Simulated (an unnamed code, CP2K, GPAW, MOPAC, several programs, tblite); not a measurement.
**Many methods on one cell: ZnCdO₂ (ordering on zincblende)**

ZnCdO₂, ordered on the zincblende lattice (P-4m2) with 4 atoms a cell, relaxed with r2SCAN in the unnamed code, was computed with several methods. It is tetragonal, P-4m2 (No. 115); conventional cell a = 3.366 Å, c = 4.894 Å, 13.86 Å³ an atom. Zn has 4 O at 1.98 Å; O has 2 Zn at 1.98 Å and 2 Cd at 2.19 Å; Cd has 4 O at 2.19 Å. Note: simulated data, non-magnetic, for a generated structure that need not be the stable one.

Space group P-4m2 (No. 115). a = 3.366 Å, b = 3.366 Å, c = 4.894 Å, α = 90.00°, β = 90.00°, γ = 90.00°
```json
{"atom": "Zn", "site": "1a", "symmetry": "-4m2", "x": "0.0000", "y": "0.0000", "z": "0.0000"}
{"atom": "O", "site": "2g", "symmetry": "2mm.", "x": "0.0000", "y": "0.5000", "z": "0.2148"}
{"atom": "Cd", "site": "1c", "symmetry": "-4m2", "x": "0.5000", "y": "0.5000", "z": "0.5000"}
```

Gaps and times are for a single point on this cell; volume and bulk modulus come from each method's own relaxation or energy curve at fixed shape, which is too stiff where a cell has free coordinates or axes. Times are rough, from shared hosts (Arm Neoverse V1), and each method has its own mesh and cell size. A double dagger marks a value from a curve with shape and coordinates held. PM6 (MOPAC), PM7 (MOPAC), GFN1-xTB (tblite), GFN2-xTB (tblite) treat a cluster of cells at its zone centre, which samples few k points: where these miss a band edge, the gap comes out too large for that reason alone. Gaps from k meshes are read at a limited set of points (mesh, symmetry points, PBE's band edges), so each method's own least gap may be somewhat smaller. xTB and the PM methods were fitted mostly to molecules, and can miss a solid's gap by electronvolts. Minimal bases can be far off for gaps. d marks a direct gap, i an indirect one (no mark: not told apart), a dash a value that wasn't computed or didn't pass its checks.

| method | kind | gap (eV) | own volume (Å³/atom) | bulk modulus (GPa) | atoms computed | processor time |
| --- | --- | --- | --- | --- | --- | --- |
| light PBE (260 eV and a coarse mesh) | light plane-wave | 0.01 | – | – | 4 | 1.9 s |
| GFN1-xTB (tblite) | tight binding | 0 | – | – | 72 | – |
| PM7 (MOPAC) | semi-empirical | 2.58 | 14.55‡ | 243‡ | 72 | – |
| GFN2-xTB (tblite) | tight binding | 0 | – | – | 72 | – |
| PBE/SZV (CP2K) | small basis | 0 | 15.10‡ | 108‡ | 4 | – |
| PM6 (MOPAC) | semi-empirical | 3.08 | – | – | 72 | – |
| PBE | semilocal | 0.01 | 14.43 | 109‡ | 4 | 11 s |
| PBE/DZVP (CP2K) | small basis | 0 | 14.65‡ | 108‡ | 4 | – |
| r2SCAN | semilocal | 0.37 d | 13.86 | 128‡ | 4 | 30 s |
| PBE/single zeta (GPAW) | small basis | 0 | – | – | 4 | – |

Against r2SCAN (0.37 eV) and with closed or daggered gaps left aside, the nearest gap at the points sampled is that of light PBE (260 eV and a coarse mesh) (-0.36 eV) and the farthest that of PM6 (MOPAC) (+2.71 eV). r2SCAN is only a yardstick of convenience: semilocal gaps usually lie below measured ones, which GLLB-SC and hybrids aim to mend.

Volumes against r2SCAN's: PBE +4.1 %.

With PBE the bands overlap or touch, or nearly. Semilocal functionals can close a real gap, so this doesn't show a metal; small gaps of other methods may in turn close between the points read or with spin-orbit coupling, and the solid may be a semimetal.

The runs are scalar-relativistic, without spin-orbit coupling.
